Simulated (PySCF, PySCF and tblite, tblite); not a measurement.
# C₅H₃F₂N: telling isomers apart by computed NMR, part 3 of 4

PySCF and tblite. Atoms count from 0. The steps go on from the part before.

## Step 18: Single-point energy, isomer D, conformer 1: B3LYP/def2-SVP in water

The job: settings as JSON, then the geometry in Å.

```
{"job": {"xc": "B3LYP", "basis": "def2-SVP", "solvent": "water", "kind": "sp"}, "charge": 0, "multiplicity": 1}
F     -1.695487    -2.159665     0.183713
C     -0.825365    -1.153811     0.090737
C     -1.288522     0.153009     0.094196
C     -0.337593     1.156784    -0.004905
C      1.004398     0.822866    -0.101026
C      1.317999    -0.527648    -0.091782
F      2.592998    -0.906857    -0.181668
N      0.438932    -1.499548     0.001109
H     -2.342551     0.360242     0.171066
H     -0.640314     2.192464    -0.007006
H      1.780929     1.564834    -0.180397
```

Standard output:

```text
coarse grid: 10528 points
cycle   1  E = -446.2766677052  dE =  1.480e+00  |g| = 7.382e-01  |ddm| = 4.070e+00
cycle   2  E = -446.1702814202  dE =  1.064e-01  |g| = 1.070e+00  |ddm| = 1.547e+00
cycle   3  E = -446.3783814861  dE = -2.081e-01  |g| = 6.630e-02  |ddm| = 9.384e-01
cycle   4  E = -446.3790368401  dE = -6.554e-04  |g| = 4.316e-02  |ddm| = 9.430e-02
cycle   5  E = -446.3794247874  dE = -3.879e-04  |g| = 1.155e-02  |ddm| = 4.225e-02
cycle   6  E = -446.3794525626  dE = -2.778e-05  |g| = 2.288e-03  |ddm| = 1.064e-02
cycle   7  E = -446.3794535593  dE = -9.967e-07  |g| = 9.743e-04  |ddm| = 2.664e-03
final grid: 106360 points
cycle   8  E = -446.4461230909  dE = -3.165e-05  |g| = 6.197e-03  |ddm| = 2.906e-02
cycle   9  E = -446.4461132641  dE =  9.827e-06  |g| = 9.620e-03  |ddm| = 1.445e-02
cycle  10  E = -446.4461310643  dE = -1.780e-05  |g| = 4.942e-04  |ddm| = 9.247e-03
cycle  11  E = -446.4461311151  dE = -5.080e-08  |g| = 1.393e-04  |ddm| = 5.788e-04
cycle  12  E = -446.4461311175  dE = -2.442e-09  |g| = 9.104e-05  |ddm| = 1.876e-04
cycle  13  E = -446.4461311195  dE = -1.967e-09  |g| = 1.312e-05  |ddm| = 9.070e-05
cycle  14  E = -446.4461311195  dE = -3.490e-11  |g| = 4.911e-06  |ddm| = 1.430e-05
converged SCF energy = -446.4461311195
```

Wall time 7.2 s (1 thread of Intel Xeon Platinum 8259CL at 2.50GHz, shared host).

This run: HOMO -7.26 eV, LUMO -1.08 eV; dipole 4.68 D.

## Step 19: The ensemble, isomer D: properties at B97-2/pcSseg-1 in water

The job: settings as JSON, then the geometry in Å.

```
{"job": {"study": "conf", "smiles": "Fc1cccc(F)n1", "search": {"seed": 5976, "n_embed": 60, "ff_keep": 14, "window": 2.5, "nmax": 5, "temps": [250, 298.15, 350], "t_ref": 298.15, "order": 0.001}, "level": {"nmr": {"xc": "B97-2", "basis": "pcSseg-1", "solvent": "water"}, "sp": {"xc": "B3LYP", "basis": "def2-SVP", "solvent": "water"}}, "kind": "conf"}, "charge": 0, "multiplicity": 1}
F     -1.695487    -2.159665     0.183713
C     -0.825365    -1.153811     0.090737
C     -1.288522     0.153009     0.094196
C     -0.337593     1.156784    -0.004905
C      1.004398     0.822866    -0.101026
C      1.317999    -0.527648    -0.091782
F      2.592998    -0.906857    -0.181668
N      0.438932    -1.499548     0.001109
H     -2.342551     0.360242     0.171066
H     -0.640314     2.192464    -0.007006
H      1.780929     1.564834    -0.180397
```

Standard output:

```text
conformer  sym    E(xTB)   E(DFT)   G(298.15 K)  weight  dipole/D
    1     C2v     0.000    0.000    0.000   1.0000    4.682

mean shielding (ppm) by class
class atoms           250 K   298.15 K      350 K
  0 F  0,6          250.156    250.156    250.156
  1 C  1,5           17.887     17.887     17.887
  2 C  2,4            75.58      75.58      75.58
  3 C  3             35.308     35.308     35.308
  4 N  7              0.659      0.659      0.659
  5 H  8,10          24.542     24.542     24.542
  6 H  9             23.247     23.247     23.247
```

The search (ETKDG and KDG, MMFF94s, GFN2-xTB) embedded 60 structures, kept 1 distinct ones after the force field and 1 after xTB; 1 was carried on (window 2.5 kcal/mol at the search's own energies). Energies: B3LYP/def2-SVP in water with D3(BJ).

Conformer by conformer (298 K):

```csv
no.,group,mirror pair,ΔE xTB,ΔE DFT,ΔG,weight (%),μ (D),"A, B, C (GHz)"
1,C2v,no,0.00,0.00,0.00,100.0,4.68,"3.75, 1.91, 1.27"
```

Energies in kcal/mol. ΔG holds xTB vibrations and rotation, symmetry numbers and mirror pairs.

Shifts against references run at the same level ($^{13}$C TMS 187.1, $^{1}$H TMS 31.80 ppm of shielding), by class of atoms, at 298 K:

```csv
atoms,environment,average
"C1, C5",aromatic carbon bearing fluorine,169.2
C3,aromatic CH,151.8
"C2, C4",aromatic CH,111.5
H9,hydrogen on an aromatic CH,8.55
"H8, H10",hydrogen on an aromatic CH,7.25
"F0, F6",aryl fluorine,250.2 (σ)
N7,pyridine-type ring nitrogen,0.7 (σ)
```

Effective distances for nuclear Overhauser effects, ⟨r⁻⁶⟩^(−1/6) over all pairs of two classes (Å): H8···H9 2.51.

## Step 20: GFN2-xTB relaxation, isomer E, conformer 1

The job: settings as JSON, then the geometry in Å.

```
{"job": {"xc": "GFN2-xTB", "basis": "xTB", "kind": "relax"}, "charge": 0, "multiplicity": 1}
C      2.570300    -0.119300    -0.680900
C      1.443400     0.219300    -0.383300
C      0.094900     0.624600     0.005900
F      0.198800     1.392100     1.123800
C     -0.813900    -0.568300     0.296400
F     -0.913900    -1.346400    -0.833100
C     -2.161400    -0.111400     0.644800
N     -3.224300     0.247700     0.936600
H      3.556700    -0.408400    -0.950400
H     -0.342900     1.262400    -0.778500
H     -0.402200    -1.189500     1.089100
```

Standard output:

```text
step      E/eV     max force
  0    -666.27663    2.353
  1    -666.11512    7.540
  2    -666.34027    0.604
  3    -666.33656    1.356
  4    -666.34588    0.178
  5    -666.34726    0.155
  6    -666.34919    0.148
  7    -666.34967    0.073
  8    -666.35013    0.049
  9    -666.35044    0.066
 10    -666.35080    0.064
 11    -666.35111    0.048
 12    -666.35143    0.045
 13    -666.35177    0.054
 14    -666.35215    0.072
 15    -666.35245    0.063
 16    -666.35262    0.032
 17    -666.35262    0.032
 18    -666.35268    0.030
 19    -666.35272    0.154
 20    -666.35288    0.061
 21    -666.35293    0.045
 22    -666.35297    0.080
 23    -666.35306    0.033
 24    -666.35310    0.021
 25    -666.35313    0.019
 26    -666.35318    0.025
 27    -666.35324    0.030
 28    -666.35331    0.020
 29    -666.35337    0.021
 30    -666.35343    0.028
 31    -666.35351    0.043
 32    -666.35359    0.042
 33    -666.35367    0.025
 34    -666.35372    0.018
 35    -666.35375    0.014
 36    -666.35377    0.018
 37    -666.35379    0.016
 38    -666.35382    0.015
 39    -666.35384    0.017
 40    -666.35387    0.015
 41    -666.35389    0.011
 42    -666.35390    0.007
 43    -666.35390    0.005
 44    -666.35390    0.005
 45    -666.35391    0.005
 46    -666.35391    0.005
 47    -666.35391    0.003
```

The energy fell by 0.077 eV, and the atoms moved 0.05 Å (root mean square).

GFN2-xTB relaxation, isomer E, conformer 2:

The job: settings as JSON, then the geometry in Å.

```
{"job": {"xc": "GFN2-xTB", "basis": "xTB", "kind": "relax"}, "charge": 0, "multiplicity": 1}
C      2.330500    -0.740900     0.376800
C      1.332300    -0.083400     0.142400
C      0.141600     0.704900    -0.125400
F      0.440500     2.025500     0.101300
C     -1.069800     0.328100     0.736600
F     -0.730200     0.290300     2.047700
C     -1.617600    -0.967300     0.328200
N     -2.059200    -1.978600    -0.015100
H      3.202100    -1.314900     0.584000
H     -0.123500     0.637800    -1.188700
H     -1.841200     1.101200     0.631300
```

Standard output:

```text
step      E/eV     max force
  0    -666.23698    2.409
  1    -666.08027    5.901
  2    -666.29467    0.491
  3    -666.29512    0.762
  4    -666.30033    0.185
  5    -666.30172    0.179
  6    -666.30367    0.143
  7    -666.30407    0.075
  8    -666.30442    0.052
  9    -666.30470    0.085
 10    -666.30513    0.113
 11    -666.30559    0.091
 12    -666.30614    0.086
 13    -666.30682    0.094
 14    -666.30765    0.146
 15    -666.30842    0.145
 16    -666.30897    0.076
 17    -666.30933    0.060
 18    -666.30970    0.082
 19    -666.31016    0.113
 20    -666.31054    0.089
 21    -666.31078    0.040
 22    -666.31095    0.042
 23    -666.31111    0.051
 24    -666.31126    0.045
 25    -666.31136    0.024
 26    -666.31136    0.024
 27    -666.31139    0.030
 28    -666.31143    0.078
 29    -666.31147    0.022
 30    -666.31149    0.032
 31    -666.31153    0.059
 32    -666.31156    0.031
 33    -666.31160    0.019
 34    -666.31162    0.018
 35    -666.31164    0.013
 36    -666.31166    0.012
 37    -666.31168    0.017
 38    -666.31170    0.022
 39    -666.31173    0.021
 40    -666.31175    0.014
 41    -666.31177    0.012
 42    -666.31178    0.013
 43    -666.31180    0.012
 44    -666.31181    0.012
 45    -666.31183    0.012
 46    -666.31185    0.014
 47    -666.31186    0.015
 48    -666.31188    0.012
 49    -666.31190    0.012
 50    -666.31192    0.012
 51    -666.31194    0.011
 52    -666.31196    0.011
 53    -666.31197    0.011
 54    -666.31199    0.013
 55    -666.31200    0.012
 56    -666.31202    0.011
 57    -666.31205    0.015
 58    -666.31208    0.019
 59    -666.31213    0.019
 60    -666.31217    0.016
 61    -666.31219    0.013
 62    -666.31221    0.013
 63    -666.31223    0.014
 64    -666.31225    0.010
 65    -666.31226    0.007
 66    -666.31226    0.006
 67    -666.31227    0.008
 68    -666.31228    0.009
 69    -666.31228    0.006
 70    -666.31229    0.007
 71    -666.31229    0.006
 72    -666.31230    0.008
 73    -666.31230    0.009
 74    -666.31231    0.006
 75    -666.31231    0.005
 76    -666.31232    0.008
 77    -666.31233    0.010
 78    -666.31234    0.009
 79    -666.31234    0.004
 80    -666.31234    0.003
```

Relaxing gained 0.075 eV and moved the atoms by 0.09 Å on average (rms).

GFN2-xTB relaxation, isomer E, conformer 3:

The job: settings as JSON, then the geometry in Å.

```
{"job": {"xc": "GFN2-xTB", "basis": "xTB", "kind": "relax"}, "charge": 0, "multiplicity": 1}
C      2.361400    -0.072800     0.706500
C      1.290300    -0.389100     0.228800
C      0.011500    -0.792700    -0.338300
F      0.102000    -0.700200    -1.706600
C     -1.161400     0.057100     0.162800
F     -2.338200    -0.521400    -0.248300
C     -1.110000     1.435700    -0.363000
N     -1.067100     2.539300    -0.721900
H      3.302300     0.217400     1.110300
H     -0.201700    -1.841800    -0.105200
H     -1.183600     0.071100     1.249100
```

Standard output:

```text
step      E/eV     max force
  0    -666.21985    2.657
  1    -666.04219    7.883
  2    -666.28573    0.722
  3    -666.28280    1.356
  4    -666.29240    0.207
  5    -666.29434    0.209
  6    -666.29707    0.190
  7    -666.29761    0.084
  8    -666.29812    0.070
  9    -666.29867    0.121
 10    -666.29926    0.123
 11    -666.29970    0.070
 12    -666.30008    0.061
 13    -666.30049    0.098
 14    -666.30099    0.116
 15    -666.30150    0.079
 16    -666.30193    0.066
 17    -666.30229    0.058
 18    -666.30264    0.081
 19    -666.30301    0.067
 20    -666.30347    0.063
 21    -666.30399    0.067
 22    -666.30447    0.078
 23    -666.30476    0.051
 24    -666.30488    0.028
 25    -666.30488    0.028
 26    -666.30492    0.029
 27    -666.30501    0.043
 28    -666.30506    0.022
 29    -666.30508    0.059
 30    -666.30512    0.041
 31    -666.30515    0.025
 32    -666.30519    0.023
 33    -666.30522    0.023
 34    -666.30525    0.023
 35    -666.30528    0.015
 36    -666.30530    0.013
 37    -666.30531    0.013
 38    -666.30533    0.012
 39    -666.30534    0.010
 40    -666.30535    0.010
 41    -666.30536    0.010
 42    -666.30536    0.010
 43    -666.30537    0.009
 44    -666.30538    0.007
 45    -666.30538    0.007
 46    -666.30539    0.006
 47    -666.30539    0.006
 48    -666.30540    0.007
 49    -666.30540    0.006
 50    -666.30540    0.005
 51    -666.30540    0.005
 52    -666.30541    0.006
 53    -666.30541    0.005
 54    -666.30541    0.004
 55    -666.30541    0.004
 56    -666.30542    0.005
 57    -666.30542    0.007
 58    -666.30542    0.007
 59    -666.30542    0.005
 60    -666.30543    0.004
 61    -666.30543    0.004
```

Relaxing gained 0.086 eV and moved the atoms by 0.07 Å on average (rms).

## Step 21: Shieldings, isomer E, conformer 1: B97-2/pcSseg-1 in water

The job: settings as JSON, then the geometry in Å.

```
{"job": {"xc": "B97-2", "basis": "pcSseg-1", "solvent": "water", "kind": "nmr", "pop": false}, "charge": 0, "multiplicity": 1}
C      2.531546    -0.147848    -0.670290
C      1.432595     0.232646    -0.390304
C      0.102441     0.663921    -0.001035
F      0.154459     1.417823     1.150889
C     -0.803669    -0.563402     0.280289
F     -0.857849    -1.345871    -0.847291
C     -2.142692    -0.133424     0.652540
N     -3.189574     0.223015     0.932027
H      3.493759    -0.466868    -0.941660
H     -0.345739     1.296160    -0.781563
H     -0.369853    -1.173483     1.086788
```

Standard output:

```text
coarse grid: 10528 points
cycle   1  E = -446.2974265785  dE =  1.188e+00  |g| = 8.284e-01  |ddm| = 3.349e+00
cycle   2  E = -446.0282865173  dE =  2.691e-01  |g| = 1.450e+00  |ddm| = 1.579e+00
cycle   3  E = -446.4136368882  dE = -3.854e-01  |g| = 2.187e-01  |ddm| = 1.065e+00
cycle   4  E = -446.4229441079  dE = -9.307e-03  |g| = 7.734e-02  |ddm| = 1.793e-01
cycle   5  E = -446.4240803151  dE = -1.136e-03  |g| = 1.717e-02  |ddm| = 5.875e-02
cycle   6  E = -446.4241380150  dE = -5.770e-05  |g| = 3.895e-03  |ddm| = 1.642e-02
cycle   7  E = -446.4241406422  dE = -2.627e-06  |g| = 1.807e-03  |ddm| = 3.805e-03
final grid: 106360 points
cycle   8  E = -446.4730857742  dE = -5.848e-05  |g| = 9.937e-03  |ddm| = 4.615e-02
cycle   9  E = -446.4730672989  dE =  1.848e-05  |g| = 1.413e-02  |ddm| = 1.478e-02
cycle  10  E = -446.4730995929  dE = -3.229e-05  |g| = 1.760e-03  |ddm| = 9.523e-03
cycle  11  E = -446.4731002945  dE = -7.016e-07  |g| = 4.829e-04  |ddm| = 1.320e-03
cycle  12  E = -446.4731003383  dE = -4.379e-08  |g| = 1.381e-04  |ddm| = 3.580e-04
cycle  13  E = -446.4731003426  dE = -4.336e-09  |g| = 3.088e-05  |ddm| = 1.194e-04
cycle  14  E = -446.4731003428  dE = -1.189e-10  |g| = 1.951e-05  |ddm| = 3.007e-05
converged SCF energy = -446.4731003428

GIAO shielding tensors (ppm)
atom      isotropic    diamagn.    paramagn.     s11        s22        s33       span
  0 C       97.903     254.686    -156.784     24.969     35.389    233.350    208.381
  1 C      107.657     258.797    -151.140     11.499     15.229    296.242    284.743
  2 C      103.084     242.902    -139.818     76.144     84.348    148.759     72.615
  3 F      386.069     473.300     -87.231    343.686    398.291    416.231     72.545
  4 C      105.299     241.497    -136.199     78.074     90.635    147.186     69.112
  5 F      396.659     471.635     -74.976    351.500    402.523    435.955     84.455
  6 C       65.669     260.238    -194.570    -49.613    -45.751    292.369    341.982
  7 N      -27.331     339.621    -366.952   -193.461   -167.084    278.553    472.014
  8 H       28.922      33.070      -4.147     24.121     24.264     38.382     14.261
  9 H       25.889      26.381      -0.491     23.652     25.403     28.613      4.960
 10 H       26.119      26.117       0.002     24.323     25.398     28.636      4.313
```

Run time: 17 s. Hardware: 1 thread of Intel Xeon Platinum 8259CL at 2.50GHz, shared host.

In short: HOMO -8.33 eV, LUMO -0.94 eV; dipole 4.50 D.

## Step 22: Single-point energy, isomer E, conformer 1: B3LYP/def2-SVP in water

The job, as its differences from that of step 21:

```diff
@@ -1,2 +1,2 @@
-{"job": {"xc": "B97-2", "basis": "pcSseg-1", "solvent": "water", "kind": "nmr", "pop": false}, "charge": 0, "multiplicity": 1}
+{"job": {"xc": "B3LYP", "basis": "def2-SVP", "solvent": "water", "kind": "sp"}, "charge": 0, "multiplicity": 1}
 C      2.531546    -0.147848    -0.670290
```

Standard output:

```text
coarse grid: 10528 points
cycle   1  E = -446.1161770238  dE =  1.136e+00  |g| = 8.374e-01  |ddm| = 4.081e+00
cycle   2  E = -445.7996193177  dE =  3.166e-01  |g| = 1.513e+00  |ddm| = 2.428e+00
cycle   3  E = -446.2387931843  dE = -4.392e-01  |g| = 2.289e-01  |ddm| = 1.576e+00
cycle   4  E = -446.2494149705  dE = -1.062e-02  |g| = 8.069e-02  |ddm| = 2.234e-01
cycle   5  E = -446.2506854386  dE = -1.270e-03  |g| = 1.703e-02  |ddm| = 7.772e-02
cycle   6  E = -446.2507499846  dE = -6.455e-05  |g| = 3.783e-03  |ddm| = 2.300e-02
cycle   7  E = -446.2507526846  dE = -2.700e-06  |g| = 1.704e-03  |ddm| = 4.724e-03
final grid: 106360 points
cycle   8  E = -446.3241097775  dE = -2.519e-05  |g| = 7.302e-03  |ddm| = 3.006e-02
cycle   9  E = -446.3240869117  dE =  2.287e-05  |g| = 1.280e-02  |ddm| = 1.753e-02
cycle  10  E = -446.3241196745  dE = -3.276e-05  |g| = 1.615e-03  |ddm| = 1.176e-02
cycle  11  E = -446.3241202839  dE = -6.094e-07  |g| = 3.263e-04  |ddm| = 1.642e-03
cycle  12  E = -446.3241203067  dE = -2.281e-08  |g| = 8.148e-05  |ddm| = 3.684e-04
cycle  13  E = -446.3241203076  dE = -8.971e-10  |g| = 6.039e-05  |ddm| = 1.057e-04
cycle  14  E = -446.3241203084  dE = -7.589e-10  |g| = 8.175e-06  |ddm| = 4.671e-05
converged SCF energy = -446.3241203084
```

Wall time 7.2 s (1 thread of Intel Xeon Platinum 8259CL at 2.50GHz, shared host).

Key values: HOMO -8.19 eV, LUMO -0.87 eV; dipole 4.22 D.

## Step 23: Shieldings, isomer E, conformer 2: B97-2/pcSseg-1 in water

The job: settings as JSON, then the geometry in Å.

```
{"job": {"xc": "B97-2", "basis": "pcSseg-1", "solvent": "water", "kind": "nmr", "pop": false}, "charge": 0, "multiplicity": 1}
C      2.296481    -0.714205     0.430197
C      1.325601    -0.082989     0.131472
C      0.144250     0.706491    -0.163202
F      0.396509     2.052062    -0.002253
C     -1.036342     0.311423     0.757591
F     -0.623845     0.184204     2.060667
C     -1.618764    -0.938571     0.296087
N     -2.069115    -1.916012    -0.082620
H      3.147328    -1.281393     0.665425
H     -0.160593     0.573417    -1.212905
H     -1.796087     1.108245     0.738675
```

Standard output:

```text
coarse grid: 10528 points
cycle   1  E = -446.2939457506  dE =  1.195e+00  |g| = 8.412e-01  |ddm| = 3.239e+00
cycle   2  E = -446.0024847196  dE =  2.915e-01  |g| = 1.503e+00  |ddm| = 1.735e+00
cycle   3  E = -446.4139455948  dE = -4.115e-01  |g| = 2.217e-01  |ddm| = 1.168e+00
cycle   4  E = -446.4234604588  dE = -9.515e-03  |g| = 8.165e-02  |ddm| = 1.813e-01
cycle   5  E = -446.4247445753  dE = -1.284e-03  |g| = 1.850e-02  |ddm| = 5.977e-02
cycle   6  E = -446.4248127540  dE = -6.818e-05  |g| = 3.424e-03  |ddm| = 1.766e-02
cycle   7  E = -446.4248153885  dE = -2.635e-06  |g| = 6.268e-04  |ddm| = 3.371e-03
final grid: 106360 points
cycle   8  E = -446.4728100174  dE = -5.834e-05  |g| = 9.837e-03  |ddm| = 4.286e-02
cycle   9  E = -446.4727960330  dE =  1.398e-05  |g| = 1.377e-02  |ddm| = 1.556e-02
cycle  10  E = -446.4728229948  dE = -2.696e-05  |g| = 8.025e-04  |ddm| = 1.004e-02
cycle  11  E = -446.4728230951  dE = -1.002e-07  |g| = 4.110e-04  |ddm| = 7.260e-04
cycle  12  E = -446.4728231297  dE = -3.461e-08  |g| = 1.485e-04  |ddm| = 3.301e-04
cycle  13  E = -446.4728231349  dE = -5.243e-09  |g| = 1.771e-05  |ddm| = 1.098e-04
cycle  14  E = -446.4728231350  dE = -6.673e-11  |g| = 4.244e-06  |ddm| = 1.545e-05
converged SCF energy = -446.4728231350

GIAO shielding tensors (ppm)
atom      isotropic    diamagn.    paramagn.     s11        s22        s33       span
  0 C       96.710     254.431    -157.721     25.199     30.937    233.995    208.796
  1 C      110.831     264.298    -153.468     16.783     20.067    295.642    278.859
  2 C       99.185     239.223    -140.037     75.714     84.885    136.957     61.243
  3 F      376.196     470.849     -94.653    312.593    396.764    419.232    106.639
  4 C      101.999     241.882    -139.882     78.252     94.110    133.636     55.384
  5 F      405.064     471.128     -66.063    386.207    405.515    423.471     37.264
  6 C       67.668     261.772    -194.104    -45.861    -44.473    293.338    339.200
  7 N      -28.185     339.482    -367.667   -185.689   -174.912    276.047    461.736
  8 H       28.876      33.406      -4.530     23.999     24.298     38.332     14.332
  9 H       25.841      26.907      -1.067     22.968     25.792     28.762      5.793
 10 H       25.657      25.702      -0.044     23.534     24.224     29.215      5.681
```

Run time: 18 s. Hardware: 1 thread of Intel Xeon Platinum 8259CL at 2.50GHz, shared host.

This run: HOMO -8.34 eV, LUMO -0.54 eV; dipole 2.04 D.

## Step 24: Single-point energy, isomer E, conformer 2: B3LYP/def2-SVP in water

The job, as its differences from that of step 23:

```diff
@@ -1,2 +1,2 @@
-{"job": {"xc": "B97-2", "basis": "pcSseg-1", "solvent": "water", "kind": "nmr", "pop": false}, "charge": 0, "multiplicity": 1}
+{"job": {"xc": "B3LYP", "basis": "def2-SVP", "solvent": "water", "kind": "sp"}, "charge": 0, "multiplicity": 1}
 C      2.296481    -0.714205     0.430197
```

Standard output:

```text
coarse grid: 10528 points
cycle   1  E = -446.1128865324  dE =  1.143e+00  |g| = 8.491e-01  |ddm| = 4.014e+00
cycle   2  E = -445.7717339525  dE =  3.412e-01  |g| = 1.565e+00  |ddm| = 3.068e+00
cycle   3  E = -446.2391006903  dE = -4.674e-01  |g| = 2.317e-01  |ddm| = 1.999e+00
cycle   4  E = -446.2499095634  dE = -1.081e-02  |g| = 8.544e-02  |ddm| = 2.359e-01
cycle   5  E = -446.2513538954  dE = -1.444e-03  |g| = 1.843e-02  |ddm| = 9.262e-02
cycle   6  E = -446.2514299925  dE = -7.610e-05  |g| = 3.604e-03  |ddm| = 2.749e-02
cycle   7  E = -446.2514330149  dE = -3.022e-06  |g| = 1.098e-03  |ddm| = 4.590e-03
final grid: 106360 points
cycle   8  E = -446.3234431232  dE = -2.849e-05  |g| = 6.174e-03  |ddm| = 3.102e-02
cycle   9  E = -446.3234335462  dE =  9.577e-06  |g| = 9.696e-03  |ddm| = 2.003e-02
cycle  10  E = -446.3234498705  dE = -1.632e-05  |g| = 1.014e-03  |ddm| = 1.250e-02
cycle  11  E = -446.3234500630  dE = -1.925e-07  |g| = 4.347e-04  |ddm| = 9.889e-04
cycle  12  E = -446.3234501023  dE = -3.927e-08  |g| = 7.503e-05  |ddm| = 3.863e-04
cycle  13  E = -446.3234501031  dE = -8.403e-10  |g| = 5.159e-05  |ddm| = 1.064e-04
cycle  14  E = -446.3234501037  dE = -6.071e-10  |g| = 1.104e-05  |ddm| = 4.897e-05
converged SCF energy = -446.3234501037
```

It took 7.5 s on 1 thread of Intel Xeon Platinum 8259CL at 2.50GHz, shared host.

This run: HOMO -8.19 eV, LUMO -0.46 eV; dipole 1.96 D.

(Continued in part 4 of 4.)
